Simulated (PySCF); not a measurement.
# CH₃BF₂: core binding energies at several levels of theory

How much do the core binding energies of CH₃BF₂ (`CB(F)F`) depend on the level of theory, and what does each level cost?

Programs: PySCF 2.14.0, with density-fitted response routines of our own. Each step states its level of theory. These are calculated values for one molecule in the gas phase, unless marked as measured. Atoms are numbered from 0 throughout.

## Step 1: Starting geometry

7 atoms, charge 0, multiplicity 1; geometry from: GFN2-xTB. The atoms were then displaced at random by about 0.01 Å, so the start is not that level's minimum.

Bonds of the start (Å): C0–B1 1.54, B1–F2 1.31, B1–F3 1.33, C0–H4 1.11, C0–H5 1.08, C0–H6 1.08.

## Step 2: Geometry optimisation at PBE0-D3(BJ)/def2-SVP

Job settings and geometry (Å):

```
{"job": {"xc": "PBE0", "basis": "def2-SVP", "d3": "d3bj", "grid": 1, "shake": 0.01, "kind": "geom"}, "charge": 0, "multiplicity": 1}
C     -0.688600    -0.014590     0.044880
B      0.852790     0.001540    -0.058830
F      1.567280     1.100190    -0.125050
F      1.605160    -1.100210    -0.090450
H     -1.117370     1.010590     0.052850
H     -1.047340    -0.508950     0.930920
H     -1.137970    -0.517670    -0.804250
```

The run is started by

```bash
> OMP_NUM_THREADS=1 python probes_run.py task.json out
```

One launch serves the whole session: the jobs run in the order shown.

The program printed:

```text
step   0  E = -264.10735274  max force = 0.024824
step   1  E = -264.10684446  max force = 0.014342
step   2  E = -264.10860080  max force = 0.005004
step   3  E = -264.10902327  max force = 0.006502
step   4  E = -264.10928754  max force = 0.001808
step   5  E = -264.10932353  max force = 0.000667
step   6  E = -264.10931077  max force = 0.003244
step   7  E = -264.10936636  max force = 0.001828
step   8  E = -264.10936164  max force = 0.000548
step   9  E = -264.10936782  max force = 0.000338
optimisation converged
```

Wall time 13 s (1 thread of Arm Neoverse V1, shared host); peak memory 0.31 GiB.

Along the way: (the energy doesn't fall at every step)

```tsv
step	energy from step 0 (eV)	largest force component (eV/Å)
0	0.0000	1.2765
1	0.0138	0.7375
2	-0.0340	0.2573
3	-0.0455	0.3343
4	-0.0526	0.0930
5	-0.0536	0.0343
6	-0.0533	0.1668
7	-0.0548	0.0940
8	-0.0547	0.0282
9	-0.0548	0.0174
```

Distances of close pairs at the start and the end, largest changes first:

```tsv
bond	before (Å)	after (Å)	change (Å)
C0–H5	1.076	1.103	+0.027
C0–H6	1.084	1.101	+0.017
C0–H4	1.111	1.098	-0.014
C0–B1	1.545	1.557	+0.012
B1–F3	1.335	1.323	-0.012
B1–F2	1.312	1.321	+0.009
```

The end geometry stands in the next job.

```tsv
at the end point	value
point group (found at 0.08 Å tolerance)	C1
rotational constants (GHz, main isotopes)	9.940, 8.306, 4.656
dipole moment (D)	1.62
```

## Step 3: Core-electron binding energies: SCAN, X2C

Job settings and geometry (Å):

```
{"job": {"kind": "xps"}, "charge": 0, "multiplicity": 1}
C     -0.635643     0.110229     0.261759
B      0.788394    -0.109670    -0.329065
F      1.696850     0.848617    -0.375636
F      1.166008    -1.284678    -0.805279
H     -0.839323     1.162048     0.501023
H     -0.740397    -0.485042     1.184033
H     -1.403429    -0.261686    -0.434230
```

Method: delta-SCF UKS SCAN, pcX-2 on the ionised atom, pcseg-1 elsewhere, spin-free X2C.

The program printed:

```text
ground state, core basis on atom 0 (C), 102 functions
  cycle   1  E = -264.58809200  |g| = 6.45e-01
  cycle   2  E = -264.50121082  |g| = 9.84e-01
  cycle   3  E = -264.66197100  |g| = 9.69e-02
  cycle   4  E = -264.66382539  |g| = 2.16e-02
  cycle   5  E = -264.66392495  |g| = 1.43e-03
  cycle   6  E = -264.66392492  |g| = 8.83e-04
  cycle   7  E = -264.66392521  |g| = 3.73e-04
  E(ground) = -264.65496677 Eh
hole in C 1s of atom 0
  cycle   1  E = -253.42436811  |g| = 1.50e+00
  cycle   2  E = -253.02522703  |g| = 1.63e+00
  cycle   3  E = -253.92928105  |g| = 3.35e-01
  cycle   4  E = -253.95207546  |g| = 2.24e-01
  cycle   5  E = -253.96740730  |g| = 3.18e-02
  cycle   6  E = -253.96770117  |g| = 4.43e-03
  cycle   7  E = -253.96771309  |g| = 3.32e-03
  cycle   8  E = -253.96771712  |g| = 1.96e-03
  cycle   9  E = -253.96771862  |g| = 6.26e-04
  cycle  10  E = -253.96771908  |g| = 1.37e-04
  E(ion) = -253.95872110 Eh   <S^2> = 0.7661   hole on atom = 1.000   binding energy = 291.060 eV
ground state, core basis on atom 1 (B), 102 functions
  cycle   1  E = -264.66594614  |g| = 6.00e-02
  cycle   2  E = -264.66560544  |g| = 6.38e-02
  cycle   3  E = -264.66624040  |g| = 1.93e-02
  cycle   4  E = -264.66629425  |g| = 4.09e-03
  cycle   5  E = -264.66629790  |g| = 6.49e-04
  cycle   6  E = -264.66629716  |g| = 3.64e-04
  E(ground) = -264.65950609 Eh
hole in B 1s of atom 1
  cycle   1  E = -256.96075782  |g| = 1.16e+00
  cycle   2  E = -256.21724729  |g| = 1.62e+00
  cycle   3  E = -257.24331732  |g| = 4.14e-01
  cycle   4  E = -257.31387842  |g| = 1.47e-01
  cycle   5  E = -257.32024038  |g| = 5.29e-02
  cycle   6  E = -257.32136685  |g| = 2.29e-02
  cycle   7  E = -257.32157251  |g| = 5.75e-03
  cycle   8  E = -257.32158939  |g| = 1.29e-03
  cycle   9  E = -257.32159010  |g| = 1.40e-03
  cycle  10  E = -257.32159002  |g| = 5.72e-04
  cycle  11  E = -257.32159090  |g| = 8.71e-05
  E(ion) = -257.31836299 Eh   <S^2> = 0.7673   hole on atom = 1.000   binding energy = 199.763 eV
ground state, core basis on atom 2 (F), 102 functions
  cycle   1  E = -264.70862230  |g| = 1.25e-01
  cycle   2  E = -264.70774256  |g| = 9.73e-02
  cycle   3  E = -264.70838557  |g| = 6.74e-02
  cycle   4  E = -264.70898717  |g| = 4.39e-03
  cycle   5  E = -264.70899073  |g| = 9.80e-04
  cycle   6  E = -264.70899014  |g| = 1.90e-04
  E(ground) = -264.70298506 Eh
hole in F 1s of atom 2
  cycle   1  E = -238.34154588  |g| = 2.58e+00
  cycle   2  E = -238.33504290  |g| = 2.09e+00
  cycle   3  E = -239.16188118  |g| = 4.07e-01
  cycle   4  E = -239.16166742  |g| = 3.92e-01
  cycle   5  E = -239.21077993  |g| = 4.24e-02
  cycle   6  E = -239.21129803  |g| = 2.22e-02
  cycle   7  E = -239.21155997  |g| = 2.54e-03
  cycle   8  E = -239.21156278  |g| = 6.50e-04
  cycle   9  E = -239.21156267  |g| = 2.09e-04
  E(ion) = -239.21330647 Eh   <S^2> = 0.7565   hole on atom = 1.000   binding energy = 693.609 eV
```

Wall time 8.3 s (1 thread of Arm Neoverse V1, shared host); peak memory 0.35 GiB.

The holes in one table. −ε is the ground-state orbital energy:

```tsv
hole	stands for	environment	ΔSCF (eV)	−ε (eV)	⟨S²⟩
C1s on C0	C0	methyl carbon bonded to B	291.06	273.5	0.766
B1s on B1	B1	boron bonded to C, 2 F	199.76	182.8	0.767
F1s on F2	F2, F3	fluorine bonded to B	693.61	667.1	0.757
```

Each hole run stands for the others of its class of like atoms.

## Step 4: Core holes by ΔSCF: B3LYP, X2C

Same as in step 3 but for these lines:

```diff
@@ -1,2 +1,2 @@
-{"job": {"kind": "xps"}, "charge": 0, "multiplicity": 1}
+{"job": {"kind": "xps", "xc": "B3LYP"}, "charge": 0, "multiplicity": 1}
 C     -0.635643     0.110229     0.261759
```

With the program's defaults for keys left out, this is: delta-SCF UKS B3LYP, pcX-2 on the ionised atom, pcseg-1 elsewhere, spin-free X2C.

The program printed:

```text
ground state, core basis on atom 0 (C), 102 functions
  cycle   1  E = -264.67723194  |g| = 6.14e-01
  cycle   2  E = -264.62187224  |g| = 8.66e-01
  cycle   3  E = -264.74540293  |g| = 6.77e-02
  cycle   4  E = -264.74629769  |g| = 1.94e-02
  cycle   5  E = -264.74637826  |g| = 1.44e-03
  cycle   6  E = -264.74637892  |g| = 2.43e-04
  E(ground) = -264.74604439 Eh
hole in C 1s of atom 0
  cycle   1  E = -253.50926465  |g| = 1.51e+00
  cycle   2  E = -253.19671271  |g| = 1.58e+00
  cycle   3  E = -254.02043730  |g| = 2.65e-01
  cycle   4  E = -254.03927458  |g| = 1.46e-01
  cycle   5  E = -254.04582261  |g| = 1.66e-02
  cycle   6  E = -254.04593211  |g| = 2.36e-03
  cycle   7  E = -254.04593712  |g| = 1.07e-03
  cycle   8  E = -254.04593743  |g| = 8.14e-04
  cycle   9  E = -254.04593846  |g| = 3.08e-04
  E(ion) = -254.04564933 Eh   <S^2> = 0.7588   hole on atom = 1.000   binding energy = 291.173 eV
ground state, core basis on atom 1 (B), 102 functions
  cycle   1  E = -264.75102527  |g| = 3.91e-02
  cycle   2  E = -264.75100710  |g| = 2.89e-02
  cycle   3  E = -264.75112037  |g| = 1.34e-02
  cycle   4  E = -264.75114711  |g| = 2.34e-03
  cycle   5  E = -264.75114728  |g| = 3.30e-04
  E(ground) = -264.75079439 Eh
hole in B 1s of atom 1
  cycle   1  E = -257.03135609  |g| = 1.16e+00
  cycle   2  E = -256.58979210  |g| = 1.42e+00
  cycle   3  E = -257.33425986  |g| = 3.93e-01
  cycle   4  E = -257.38854809  |g| = 1.37e-01
  cycle   5  E = -257.39444453  |g| = 3.16e-02
  cycle   6  E = -257.39485051  |g| = 1.40e-02
  cycle   7  E = -257.39494228  |g| = 1.48e-03
  cycle   8  E = -257.39494422  |g| = 5.09e-04
  cycle   9  E = -257.39494467  |g| = 5.70e-04
  cycle  10  E = -257.39494416  |g| = 1.43e-04
  E(ion) = -257.39464325 Eh   <S^2> = 0.7583   hole on atom = 1.000   binding energy = 200.171 eV
ground state, core basis on atom 2 (F), 102 functions
  cycle   1  E = -264.79748397  |g| = 8.57e-02
  cycle   2  E = -264.79723715  |g| = 5.63e-02
  cycle   3  E = -264.79746014  |g| = 3.99e-02
  cycle   4  E = -264.79768396  |g| = 2.50e-03
  cycle   5  E = -264.79768577  |g| = 2.36e-04
  E(ground) = -264.79745957 Eh
hole in F 1s of atom 2
  cycle   1  E = -238.43918434  |g| = 2.60e+00
  cycle   2  E = -238.51823152  |g| = 2.05e+00
  cycle   3  E = -239.29111344  |g| = 3.15e-01
  cycle   4  E = -239.29463519  |g| = 2.68e-01
  cycle   5  E = -239.31767036  |g| = 2.16e-02
  cycle   6  E = -239.31781685  |g| = 9.90e-03
  cycle   7  E = -239.31786617  |g| = 8.72e-04
  cycle   8  E = -239.31786636  |g| = 3.06e-04
  E(ion) = -239.31771436 Eh   <S^2> = 0.7543   hole on atom = 1.000   binding energy = 693.339 eV
```

Run time: 7.5 s. Hardware: 1 thread of Arm Neoverse V1, shared host; peak memory 0.38 GiB.

Binding energies by hole, beside the orbital energy of the ground state; the difference holds orbital relaxation and, for a density functional, its self-interaction error:

```tsv
hole	stands for	environment	ΔSCF (eV)	−ε (eV)	⟨S²⟩
C1s on C0	C0	methyl carbon bonded to B	291.17	276.9	0.759
B1s on B1	B1	boron bonded to C, 2 F	200.17	186.4	0.758
F1s on F2	F2, F3	fluorine bonded to B	693.34	672.6	0.754
```

Each hole run stands for the others of its class of like atoms.

## Step 5: Core holes by ΔSCF: PBE0, X2C

Same as in step 4 but for these lines:

```diff
@@ -1,2 +1,2 @@
-{"job": {"kind": "xps", "xc": "B3LYP"}, "charge": 0, "multiplicity": 1}
+{"job": {"kind": "xps", "xc": "PBE0"}, "charge": 0, "multiplicity": 1}
 C     -0.635643     0.110229     0.261759
```

Method: delta-SCF UKS PBE0, pcX-2 on the ionised atom, pcseg-1 elsewhere, spin-free X2C.

The program printed:

```text
ground state, core basis on atom 0 (C), 102 functions
  cycle   1  E = -264.40205875  |g| = 5.58e-01
  cycle   2  E = -264.37201350  |g| = 7.27e-01
  cycle   3  E = -264.45849585  |g| = 5.53e-02
  cycle   4  E = -264.45907068  |g| = 1.77e-02
  cycle   5  E = -264.45914033  |g| = 1.44e-03
  cycle   6  E = -264.45914025  |g| = 1.91e-04
  E(ground) = -264.45880677 Eh
hole in C 1s of atom 0
  cycle   1  E = -253.24323718  |g| = 1.51e+00
  cycle   2  E = -253.04501749  |g| = 1.46e+00
  cycle   3  E = -253.75674286  |g| = 2.48e-01
  cycle   4  E = -253.77445110  |g| = 1.24e-01
  cycle   5  E = -253.77924601  |g| = 1.43e-02
  cycle   6  E = -253.77933225  |g| = 2.35e-03
  cycle   7  E = -253.77933905  |g| = 1.04e-03
  cycle   8  E = -253.77933981  |g| = 6.69e-04
  cycle   9  E = -253.77934051  |g| = 3.13e-04
  E(ion) = -253.77903015 Eh   <S^2> = 0.7615   hole on atom = 1.000   binding energy = 290.612 eV
ground state, core basis on atom 1 (B), 102 functions
  cycle   1  E = -264.46406431  |g| = 4.99e-02
  cycle   2  E = -264.46407266  |g| = 2.53e-02
  cycle   3  E = -264.46414212  |g| = 1.65e-02
  cycle   4  E = -264.46418512  |g| = 2.41e-03
  cycle   5  E = -264.46418614  |g| = 3.26e-04
  E(ground) = -264.46383204 Eh
hole in B 1s of atom 1
  cycle   1  E = -256.77153674  |g| = 1.17e+00
  cycle   2  E = -256.46150701  |g| = 1.30e+00
  cycle   3  E = -257.07862098  |g| = 3.81e-01
  cycle   4  E = -257.12893337  |g| = 1.21e-01
  cycle   5  E = -257.13359045  |g| = 2.62e-02
  cycle   6  E = -257.13388642  |g| = 1.10e-02
  cycle   7  E = -257.13394537  |g| = 1.48e-03
  cycle   8  E = -257.13394767  |g| = 6.24e-04
  cycle   9  E = -257.13394771  |g| = 6.53e-04
  cycle  10  E = -257.13394784  |g| = 1.40e-04
  E(ion) = -257.13364088 Eh   <S^2> = 0.7629   hole on atom = 1.000   binding energy = 199.465 eV
ground state, core basis on atom 2 (F), 102 functions
  cycle   1  E = -264.51109829  |g| = 1.12e-01
  cycle   2  E = -264.51093537  |g| = 4.87e-02
  cycle   3  E = -264.51094774  |g| = 4.80e-02
  cycle   4  E = -264.51127386  |g| = 1.77e-03
  cycle   5  E = -264.51127368  |g| = 2.37e-04
  E(ground) = -264.51108400 Eh
hole in F 1s of atom 2
  cycle   1  E = -238.17233811  |g| = 2.59e+00
  cycle   2  E = -238.34058603  |g| = 1.94e+00
  cycle   3  E = -239.03331697  |g| = 2.81e-01
  cycle   4  E = -239.03849455  |g| = 2.21e-01
  cycle   5  E = -239.05423292  |g| = 1.77e-02
  cycle   6  E = -239.05433178  |g| = 7.64e-03
  cycle   7  E = -239.05436031  |g| = 8.03e-04
  cycle   8  E = -239.05436113  |g| = 3.07e-04
  E(ion) = -239.05422525 Eh   <S^2> = 0.7548   hole on atom = 1.000   binding energy = 692.716 eV
```

Run time: 7.2 s. Hardware: 1 thread of Arm Neoverse V1, shared host; peak memory 0.38 GiB.

Binding energies by hole, beside the orbital energy of the ground state; the difference holds orbital relaxation and, for a density functional, its self-interaction error:

```tsv
hole	stands for	environment	ΔSCF (eV)	−ε (eV)	⟨S²⟩
C1s on C0	C0	methyl carbon bonded to B	290.61	278.2	0.762
B1s on B1	B1	boron bonded to C, 2 F	199.46	187.2	0.763
F1s on F2	F2, F3	fluorine bonded to B	692.72	674.9	0.755
```

Each hole run stands for the others of its class of like atoms.

## Step 6: X-ray photoelectron lines: PBE, X2C

Same as in step 5 but for these lines:

```diff
@@ -1,2 +1,2 @@
-{"job": {"kind": "xps", "xc": "PBE0"}, "charge": 0, "multiplicity": 1}
+{"job": {"kind": "xps", "xc": "PBE"}, "charge": 0, "multiplicity": 1}
 C     -0.635643     0.110229     0.261759
```

With the program's defaults for keys left out, this is: delta-SCF UKS PBE, pcX-2 on the ionised atom, pcseg-1 elsewhere, spin-free X2C.

The program printed:

```text
ground state, core basis on atom 0 (C), 102 functions
  cycle   1  E = -264.37204148  |g| = 6.29e-01
  cycle   2  E = -264.24909517  |g| = 1.04e+00
  cycle   3  E = -264.44777799  |g| = 9.79e-02
  cycle   4  E = -264.44967586  |g| = 2.66e-02
  cycle   5  E = -264.44981794  |g| = 2.49e-03
  cycle   6  E = -264.44981907  |g| = 9.23e-04
  cycle   7  E = -264.44981863  |g| = 4.88e-04
  E(ground) = -264.44941083 Eh
hole in C 1s of atom 0
  cycle   1  E = -253.24675618  |g| = 1.52e+00
  cycle   2  E = -252.58300279  |g| = 1.85e+00
  cycle   3  E = -253.73445344  |g| = 3.73e-01
  cycle   4  E = -253.75895274  |g| = 2.85e-01
  cycle   5  E = -253.78465941  |g| = 3.09e-02
  cycle   6  E = -253.78503897  |g| = 4.64e-03
  cycle   7  E = -253.78504254  |g| = 3.88e-03
  cycle   8  E = -253.78504761  |g| = 9.02e-04
  cycle   9  E = -253.78504846  |g| = 1.76e-04
  E(ion) = -253.78467921 Eh   <S^2> = 0.7595   hole on atom = 1.000   binding energy = 290.202 eV
ground state, core basis on atom 1 (B), 102 functions
  cycle   1  E = -264.45386497  |g| = 6.10e-02
  cycle   2  E = -264.45371890  |g| = 4.06e-02
  cycle   3  E = -264.45383973  |g| = 3.24e-02
  cycle   4  E = -264.45400378  |g| = 5.13e-03
  cycle   5  E = -264.45401186  |g| = 1.02e-03
  cycle   6  E = -264.45401049  |g| = 2.72e-04
  E(ground) = -264.45354350 Eh
hole in B 1s of atom 1
  cycle   1  E = -256.77904735  |g| = 1.17e+00
  cycle   2  E = -255.70406350  |g| = 1.84e+00
  cycle   3  E = -257.05658054  |g| = 4.37e-01
  cycle   4  E = -257.13691749  |g| = 1.69e-01
  cycle   5  E = -257.14812465  |g| = 4.30e-02
  cycle   6  E = -257.14900402  |g| = 2.08e-02
  cycle   7  E = -257.14917114  |g| = 4.98e-03
  cycle   8  E = -257.14917961  |g| = 1.89e-03
  cycle   9  E = -257.14918089  |g| = 1.30e-03
  cycle  10  E = -257.14918187  |g| = 9.94e-05
  E(ion) = -257.14877923 Eh   <S^2> = 0.7632   hole on atom = 1.000   binding energy = 198.773 eV
ground state, core basis on atom 2 (F), 102 functions
  cycle   1  E = -264.50041846  |g| = 1.41e-01
  cycle   2  E = -264.49964426  |g| = 8.40e-02
  cycle   3  E = -264.49929946  |g| = 9.70e-02
  cycle   4  E = -264.50069221  |g| = 5.26e-03
  cycle   5  E = -264.50069761  |g| = 8.46e-04
  cycle   6  E = -264.50069850  |g| = 3.84e-04
  E(ground) = -264.50044540 Eh
hole in F 1s of atom 2
  cycle   1  E = -238.16838953  |g| = 2.61e+00
  cycle   2  E = -237.93625869  |g| = 2.34e+00
  cycle   3  E = -238.97084355  |g| = 5.13e-01
  cycle   4  E = -238.95397942  |g| = 5.50e-01
  cycle   5  E = -239.05323715  |g| = 6.21e-02
  cycle   6  E = -239.05459605  |g| = 3.09e-02
  cycle   7  E = -239.05507851  |g| = 3.09e-03
  cycle   8  E = -239.05508251  |g| = 5.36e-04
  cycle   9  E = -239.05508292  |g| = 6.55e-05
  E(ion) = -239.05491643 Eh   <S^2> = 0.7539   hole on atom = 1.000   binding energy = 692.408 eV
```

It took 4.9 s on 1 thread of Arm Neoverse V1, shared host; peak memory 0.38 GiB.

The holes in one table. −ε is the ground-state orbital energy:

```tsv
hole	stands for	environment	ΔSCF (eV)	−ε (eV)	⟨S²⟩
C1s on C0	C0	methyl carbon bonded to B	290.20	269.0	0.760
B1s on B1	B1	boron bonded to C, 2 F	198.77	179.5	0.763
F1s on F2	F2, F3	fluorine bonded to B	692.41	660.9	0.754
```

Each hole run stands for the others of its class of like atoms.

## Step 7: X-ray photoelectron lines: HF, X2C

Same as in step 6 but for these lines:

```diff
@@ -1,2 +1,2 @@
-{"job": {"kind": "xps", "xc": "PBE"}, "charge": 0, "multiplicity": 1}
+{"job": {"kind": "xps", "xc": "HF"}, "charge": 0, "multiplicity": 1}
 C     -0.635643     0.110229     0.261759
```

Level: delta-SCF UKS HF, pcX-2 on the ionised atom, pcseg-1 elsewhere, spin-free X2C.

The program printed:

```text
ground state, core basis on atom 0 (C), 102 functions
  cycle   1  E = -263.38013352  |g| = 5.65e-01
  cycle   2  E = -263.43640263  |g| = 2.99e-01
  cycle   3  E = -263.45097472  |g| = 4.94e-02
  cycle   4  E = -263.45172457  |g| = 8.94e-03
  cycle   5  E = -263.45175967  |g| = 1.87e-03
  cycle   6  E = -263.45176175  |g| = 3.84e-04
  E(ground) = -263.45176175 Eh
hole in C 1s of atom 0
  cycle   1  E = -252.22386259  |g| = 1.49e+00
  cycle   2  E = -252.59747602  |g| = 7.00e-01
  cycle   3  E = -252.75332043  |g| = 9.40e-02
  cycle   4  E = -252.75670118  |g| = 2.37e-02
  cycle   5  E = -252.75710796  |g| = 1.46e-02
  cycle   6  E = -252.75747479  |g| = 6.82e-03
  cycle   7  E = -252.75758943  |g| = 1.43e-03
  cycle   8  E = -252.75759342  |g| = 3.87e-04
  E(ion) = -252.75759342 Eh   <S^2> = 0.7801   hole on atom = 1.000   binding energy = 291.003 eV
ground state, core basis on atom 1 (B), 102 functions
  cycle   1  E = -263.45881531  |g| = 3.66e-02
  cycle   2  E = -263.45901326  |g| = 8.19e-03
  cycle   3  E = -263.45902292  |g| = 3.82e-03
  cycle   4  E = -263.45902534  |g| = 4.98e-04
  E(ground) = -263.45902534 Eh
hole in B 1s of atom 1
  cycle   1  E = -255.74758383  |g| = 1.15e+00
  cycle   2  E = -256.02037789  |g| = 4.42e-01
  cycle   3  E = -256.08418475  |g| = 1.56e-01
  cycle   4  E = -256.09230385  |g| = 3.10e-02
  cycle   5  E = -256.09288401  |g| = 1.21e-02
  cycle   6  E = -256.09309953  |g| = 5.40e-03
  cycle   7  E = -256.09314959  |g| = 2.45e-03
  cycle   8  E = -256.09316018  |g| = 9.69e-04
  cycle   9  E = -256.09316211  |g| = 2.85e-04
  E(ion) = -256.09316211 Eh   <S^2> = 0.7679   hole on atom = 1.000   binding energy = 200.435 eV
ground state, core basis on atom 2 (F), 102 functions
  cycle   1  E = -263.50861560  |g| = 3.86e-02
  cycle   2  E = -263.50870152  |g| = 8.85e-03
  cycle   3  E = -263.50871057  |g| = 4.51e-03
  cycle   4  E = -263.50871347  |g| = 4.49e-04
  E(ground) = -263.50871347 Eh
hole in F 1s of atom 2
  cycle   1  E = -237.17629996  |g| = 2.56e+00
  cycle   2  E = -237.83979564  |g| = 1.13e+00
  cycle   3  E = -238.04290699  |g| = 8.16e-02
  cycle   4  E = -238.04445594  |g| = 2.12e-02
  cycle   5  E = -238.04463971  |g| = 1.10e-02
  cycle   6  E = -238.04470477  |g| = 3.05e-03
  cycle   7  E = -238.04471101  |g| = 6.22e-04
  cycle   8  E = -238.04471132  |g| = 2.13e-04
  E(ion) = -238.04471132 Eh   <S^2> = 0.7603   hole on atom = 1.000   binding energy = 692.911 eV
```

It took 3.3 s on 1 thread of Arm Neoverse V1, shared host; peak memory 0.38 GiB.

The holes in one table. −ε is the ground-state orbital energy:

```tsv
hole	stands for	environment	ΔSCF (eV)	−ε (eV)	⟨S²⟩
C1s on C0	C0	methyl carbon bonded to B	291.00	305.5	0.780
B1s on B1	B1	boron bonded to C, 2 F	200.44	209.8	0.768
F1s on F2	F2, F3	fluorine bonded to B	692.91	716.5	0.760
```

Each hole run stands for the others of its class of like atoms.

(Continued in part 2 of 2.)
